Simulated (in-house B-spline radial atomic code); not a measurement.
# Pb⁷¹⁺: isotopes

Aim: how the levels of Pb⁷¹⁺ shift from isotope to isotope, through nuclear size; the mass enters as a recoil term, given apart.

Program: in-house B-spline radial atomic code version 1. Level of theory: Dirac-Hartree-Fock, average of configuration, Fermi nucleus, basis-set limit. These are calculated values, not measurements, unless marked.

## 1. The system

| Quantity | Value |
| --- | --- |
| element | lead (Z = 82) |
| charge | +71 |
| electrons | 11 |
| configuration | 1s2 2s2 2p6 3s1 |
| Hamiltonian | Dirac-Coulomb |
| nucleus | Fermi, rms radius 5.379 fm |

Settings, as recorded:

```ini
Z = 82
electrons = 11.0
configuration = 1s2 2s2 2p6 3s1
hamiltonian = dirac
method = hf
spin_polarised = False
nucleus = fermi
rms_radius = 5.3788
mass_number = 182
atomic_mass = 181.992673537
speed_of_light = 137.035999084
```

From the earlier run of the reference: total energy -14276.760471 hartree (electron-nucleus part -32419.7903, recoil term 0.03194181). Levels, eight at most:

```
orbital  occupation  energy (eV)  <r> (bohr)
  1s1/2           2     -95294.7     0.01604
  2s1/2           2     -22281.5     0.06589
  2p1/2           2     -21703.8     0.05406
  2p3/2           4     -19438.6     0.06256
  3s1/2           1     -9167.58      0.1594
```

## 2. Mass number 199

Settings, as recorded:

```ini
Z = 82
electrons = 11.0
configuration = 1s2 2s2 2p6 3s1
hamiltonian = dirac
method = hf
spin_polarised = False
nucleus = fermi
rms_radius = 5.4529
mass_number = 199
atomic_mass = 198.97291262
speed_of_light = 137.035999084
```

The program writes no log. Results of the run, from its result record (rounded, main fields):

```text
status: converged
iterations: 7
energy [hartree]: {"total": -14276.6377242, "kinetic": 17296.6710444, "nuclear": -32418.8523924, "coulomb": 1002.75261328, "exact_exchange": -157.208989575}
breit [hartree]: {"gaunt": 20.39106, "retardation": -1.754869, "frequency_dependence": -0.4490958}
qed [hartree]: {"self_energy": 20.28991, "uehling": -4.365136, "wichmann_kroll": 0.2007597}
recoil [hartree]: 0.02921558
total_with_corrections [hartree]: -14242.2958788
orbitals [hartree, bohr; first row names the columns]:
  - ["name", "occ", "eps", "<r>"]
  - ["1s1/2", 2.0, -3501.9663803, 0.016038]
  - ["2s1/2", 2.0, -818.82133118, 0.065888]
  - ["2p1/2", 2.0, -797.60107861, 0.054064]
  - ["2p3/2", 4.0, -714.35411036, 0.062558]
  - ["3s1/2", 1.0, -336.90007886, 0.15939]
sum_r [bohr^k]: {"-1": 395.4091, "1": 0.6815967, "2": 0.06647234}
energy_minus_base [hartree]: 0.12274722
energy_minus_base_with_corrections [hartree]: 0.121124476
```

Wall time 0.43 s (1 thread, shared host).

energy_minus_base is the energy less that of the reference run.

## 3. Mass number 200

Settings, as recorded:

```ini
Z = 82
electrons = 11.0
configuration = 1s2 2s2 2p6 3s1
hamiltonian = dirac
method = hf
spin_polarised = False
nucleus = fermi
rms_radius = 5.4611
mass_number = 200
atomic_mass = 199.971818546
speed_of_light = 137.035999084
```

Main fields:

```text
status: converged
iterations: 7
energy [hartree]: {"total": -14276.624082, "kinetic": 17296.5810043, "nuclear": -32418.7482481, "coulomb": 1002.75199016, "exact_exchange": -157.208828399}
breit [hartree]: {"gaunt": 20.39101, "retardation": -1.754869, "frequency_dependence": -0.4490951}
qed [hartree]: {"self_energy": 20.28991, "uehling": -4.364952, "wichmann_kroll": 0.2007565}
recoil [hartree]: 0.0290696
total_with_corrections [hartree]: -14242.2822605
orbitals [hartree, bohr; first row names the columns]:
  - ["name", "occ", "eps", "<r>"]
  - ["1s1/2", 2.0, -3501.9607818, 0.016038]
  - ["2s1/2", 2.0, -818.82044527, 0.065888]
  - ["2p1/2", 2.0, -797.60104191, 0.054064]
  - ["2p3/2", 4.0, -714.35413688, 0.062558]
  - ["3s1/2", 1.0, -336.89983488, 0.15939]
sum_r [bohr^k]: {"-1": 395.408, "1": 0.6815971, "2": 0.06647241}
energy_minus_base [hartree]: 0.136389428
energy_minus_base_with_corrections [hartree]: 0.134742784
```

It took 0.43 s on 1 thread, shared host.

## 4. Mass number 201

Settings, as recorded:

```ini
Z = 82
electrons = 11.0
configuration = 1s2 2s2 2p6 3s1
hamiltonian = dirac
method = hf
spin_polarised = False
nucleus = fermi
rms_radius = 5.4629
mass_number = 201
atomic_mass = 200.972870431
speed_of_light = 137.035999084
```

Main fields:

```text
status: converged
iterations: 7
energy [hartree]: {"total": -14276.6210858, "kinetic": 17296.5612317, "nuclear": -32418.7253778, "coulomb": 1002.7518533, "exact_exchange": -157.208793001}
breit [hartree]: {"gaunt": 20.391, "retardation": -1.754869, "frequency_dependence": -0.449095}
qed [hartree]: {"self_energy": 20.2899, "uehling": -4.364912, "wichmann_kroll": 0.2007559}
recoil [hartree]: 0.0289248
total_with_corrections [hartree]: -14242.2793823
orbitals [hartree, bohr; first row names the columns]:
  - ["name", "occ", "eps", "<r>"]
  - ["1s1/2", 2.0, -3501.9595522, 0.016038]
  - ["2s1/2", 2.0, -818.8202507, 0.065888]
  - ["2p1/2", 2.0, -797.60103385, 0.054064]
  - ["2p3/2", 4.0, -714.35414271, 0.062558]
  - ["3s1/2", 1.0, -336.8997813, 0.15939]
sum_r [bohr^k]: {"-1": 395.4078, "1": 0.6815972, "2": 0.06647242}
energy_minus_base [hartree]: 0.139385625
energy_minus_base_with_corrections [hartree]: 0.137620973
```

It took 0.43 s on 1 thread, shared host.

## 5. Mass number 202

Settings, as recorded:

```ini
Z = 82
electrons = 11.0
configuration = 1s2 2s2 2p6 3s1
hamiltonian = dirac
method = hf
spin_polarised = False
nucleus = fermi
rms_radius = 5.4705
mass_number = 202
atomic_mass = 201.972151613
speed_of_light = 137.035999084
```

Main fields:

```text
status: converged
iterations: 7
energy [hartree]: {"total": -14276.608429, "kinetic": 17296.4777166, "nuclear": -32418.6287774, "coulomb": 1002.75127519, "exact_exchange": -157.208643469}
breit [hartree]: {"gaunt": 20.39095, "retardation": -1.754869, "frequency_dependence": -0.4490943}
qed [hartree]: {"self_energy": 20.2899, "uehling": -4.364741, "wichmann_kroll": 0.200753}
recoil [hartree]: 0.02878166
total_with_corrections [hartree]: -14242.2667555
orbitals [hartree, bohr; first row names the columns]:
  - ["name", "occ", "eps", "<r>"]
  - ["1s1/2", 2.0, -3501.954358, 0.016038]
  - ["2s1/2", 2.0, -818.81942879, 0.065888]
  - ["2p1/2", 2.0, -797.6009998, 0.054064]
  - ["2p3/2", 4.0, -714.35416731, 0.062558]
  - ["3s1/2", 1.0, -336.89955494, 0.15939]
sum_r [bohr^k]: {"-1": 395.4067, "1": 0.6815975, "2": 0.06647249}
energy_minus_base [hartree]: 0.152042444
energy_minus_base_with_corrections [hartree]: 0.150247783
```

It took 0.42 s on 1 thread, shared host.

## 6. Mass number 203

Settings, as recorded:

```ini
Z = 82
electrons = 11.0
configuration = 1s2 2s2 2p6 3s1
hamiltonian = dirac
method = hf
spin_polarised = False
nucleus = fermi
rms_radius = 5.4727
mass_number = 203
atomic_mass = 202.973390617
speed_of_light = 137.035999084
```

Main fields:

```text
status: converged
iterations: 7
energy [hartree]: {"total": -14276.6047633, "kinetic": 17296.453532, "nuclear": -32418.600803, "coulomb": 1002.75110776, "exact_exchange": -157.208600161}
breit [hartree]: {"gaunt": 20.39093, "retardation": -1.754869, "frequency_dependence": -0.4490941}
qed [hartree]: {"self_energy": 20.2899, "uehling": -4.364692, "wichmann_kroll": 0.2007521}
recoil [hartree]: 0.02863967
total_with_corrections [hartree]: -14242.263199
orbitals [hartree, bohr; first row names the columns]:
  - ["name", "occ", "eps", "<r>"]
  - ["1s1/2", 2.0, -3501.9528536, 0.016038]
  - ["2s1/2", 2.0, -818.81919075, 0.065888]
  - ["2p1/2", 2.0, -797.60098994, 0.054064]
  - ["2p3/2", 4.0, -714.35417444, 0.062558]
  - ["3s1/2", 1.0, -336.89948938, 0.15939]
sum_r [bohr^k]: {"-1": 395.4064, "1": 0.6815975, "2": 0.0664725}
energy_minus_base [hartree]: 0.155708134
energy_minus_base_with_corrections [hartree]: 0.153804236
```

Run time: 0.42 s. Hardware: 1 thread, shared host.

## 7. Mass number 204

Settings, as recorded:

```ini
Z = 82
electrons = 11.0
configuration = 1s2 2s2 2p6 3s1
hamiltonian = dirac
method = hf
spin_polarised = False
nucleus = fermi
rms_radius = 5.4803
mass_number = 204
atomic_mass = 203.973043506
speed_of_light = 137.035999084
```

Main fields:

```text
status: converged
iterations: 7
energy [hartree]: {"total": -14276.5920936, "kinetic": 17296.3699533, "nuclear": -32418.5041255, "coulomb": 1002.75052906, "exact_exchange": -157.208450477}
breit [hartree]: {"gaunt": 20.39088, "retardation": -1.754868, "frequency_dependence": -0.4490935}
qed [hartree]: {"self_energy": 20.28989, "uehling": -4.364521, "wichmann_kroll": 0.2007493}
recoil [hartree]: 0.02849928
total_with_corrections [hartree]: -14242.2505565
orbitals [hartree, bohr; first row names the columns]:
  - ["name", "occ", "eps", "<r>"]
  - ["1s1/2", 2.0, -3501.9476541, 0.016038]
  - ["2s1/2", 2.0, -818.818368, 0.065888]
  - ["2p1/2", 2.0, -797.60095585, 0.054064]
  - ["2p3/2", 4.0, -714.35419907, 0.062558]
  - ["3s1/2", 1.0, -336.8992628, 0.15939]
sum_r [bohr^k]: {"-1": 395.4053, "1": 0.6815979, "2": 0.06647257}
energy_minus_base [hartree]: 0.168377896
energy_minus_base_with_corrections [hartree]: 0.166446729
```

Wall time 0.42 s (1 thread, shared host).

## 8. Mass number 205

Settings, as recorded:

```ini
Z = 82
electrons = 11.0
configuration = 1s2 2s2 2p6 3s1
hamiltonian = dirac
method = hf
spin_polarised = False
nucleus = fermi
rms_radius = 5.4828
mass_number = 205
atomic_mass = 204.974481682
speed_of_light = 137.035999084
```

Main fields:

```text
status: converged
iterations: 7
energy [hartree]: {"total": -14276.5879237, "kinetic": 17296.3424495, "nuclear": -32418.4723106, "coulomb": 1002.7503386, "exact_exchange": -157.208401214}
breit [hartree]: {"gaunt": 20.39087, "retardation": -1.754868, "frequency_dependence": -0.4490933}
qed [hartree]: {"self_energy": 20.28989, "uehling": -4.364465, "wichmann_kroll": 0.2007483}
recoil [hartree]: 0.02836003
total_with_corrections [hartree]: -14242.2464887
orbitals [hartree, bohr; first row names the columns]:
  - ["name", "occ", "eps", "<r>"]
  - ["1s1/2", 2.0, -3501.9459428, 0.016038]
  - ["2s1/2", 2.0, -818.81809721, 0.065888]
  - ["2p1/2", 2.0, -797.60094463, 0.054064]
  - ["2p3/2", 4.0, -714.35420718, 0.062558]
  - ["3s1/2", 1.0, -336.89918822, 0.15939]
sum_r [bohr^k]: {"-1": 395.405, "1": 0.681598, "2": 0.06647259}
energy_minus_base [hartree]: 0.172547773
energy_minus_base_with_corrections [hartree]: 0.170514567
```

It took 0.42 s on 1 thread, shared host.

## 9. Mass number 206

Settings, as recorded:

```ini
Z = 82
electrons = 11.0
configuration = 1s2 2s2 2p6 3s1
hamiltonian = dirac
method = hf
spin_polarised = False
nucleus = fermi
rms_radius = 5.4902
mass_number = 206
atomic_mass = 205.97446521
speed_of_light = 137.035999084
```

Main fields:

```text
status: converged
iterations: 7
energy [hartree]: {"total": -14276.5755745, "kinetic": 17296.2610071, "nuclear": -32418.3781008, "coulomb": 1002.74977454, "exact_exchange": -157.208255319}
breit [hartree]: {"gaunt": 20.39082, "retardation": -1.754868, "frequency_dependence": -0.4490926}
qed [hartree]: {"self_energy": 20.28988, "uehling": -4.364299, "wichmann_kroll": 0.2007455}
recoil [hartree]: 0.02822231
total_with_corrections [hartree]: -14242.2341671
orbitals [hartree, bohr; first row names the columns]:
  - ["name", "occ", "eps", "<r>"]
  - ["1s1/2", 2.0, -3501.9408749, 0.016038]
  - ["2s1/2", 2.0, -818.81729528, 0.065888]
  - ["2p1/2", 2.0, -797.6009114, 0.054064]
  - ["2p3/2", 4.0, -714.35423118, 0.062558]
  - ["3s1/2", 1.0, -336.89896737, 0.15939]
sum_r [bohr^k]: {"-1": 395.404, "1": 0.6815983, "2": 0.06647265}
energy_minus_base [hartree]: 0.184896969
energy_minus_base_with_corrections [hartree]: 0.182836184
```

Wall time 0.42 s (1 thread, shared host).

## 10. Results

All values are changes from the reference run; energy changes under 3e-04 eV count as noise.

| change | rms radius (fm) | δ<r²> (fm²) | Δ total energy (eV) | Δ recoil term, not in the total or the levels (eV) | Δ 1s1/2 level (eV) | Δ 3s1/2 level (eV) |
| --- | --- | --- | --- | --- | --- | --- |
| mass number 199 | 5.4529 | +0.803 | +3.34 | -0.07418 | +1.371 | +0.05974 |
| mass number 200 | 5.4611 | +0.892 | +3.711 | -0.07816 | +1.523 | +0.06638 |
| mass number 201 | 5.4629 | +0.912 | +3.793 | -0.0821 | +1.557 | +0.06783 |
| mass number 202 | 5.4705 | +0.995 | +4.137 | -0.08599 | +1.698 | +0.07399 |
| mass number 203 | 5.4727 | +1.019 | +4.237 | -0.08986 | +1.739 | +0.07578 |
| mass number 204 | 5.4803 | +1.102 | +4.582 | -0.09368 | +1.88 | +0.08194 |
| mass number 205 | 5.4828 | +1.130 | +4.695 | -0.09747 | +1.927 | +0.08397 |
| mass number 206 | 5.4902 | +1.211 | +5.031 | -0.1012 | +2.065 | +0.08998 |

The total energy moves by 4155 meV for each fm² of δ<r²> (from mass number 206): a larger nucleus binds the s electrons less. For that pair the recoil (mass) term changes by 0.10 eV against 5.0 eV from size, so size rules the shift. The recoil term is approximate.
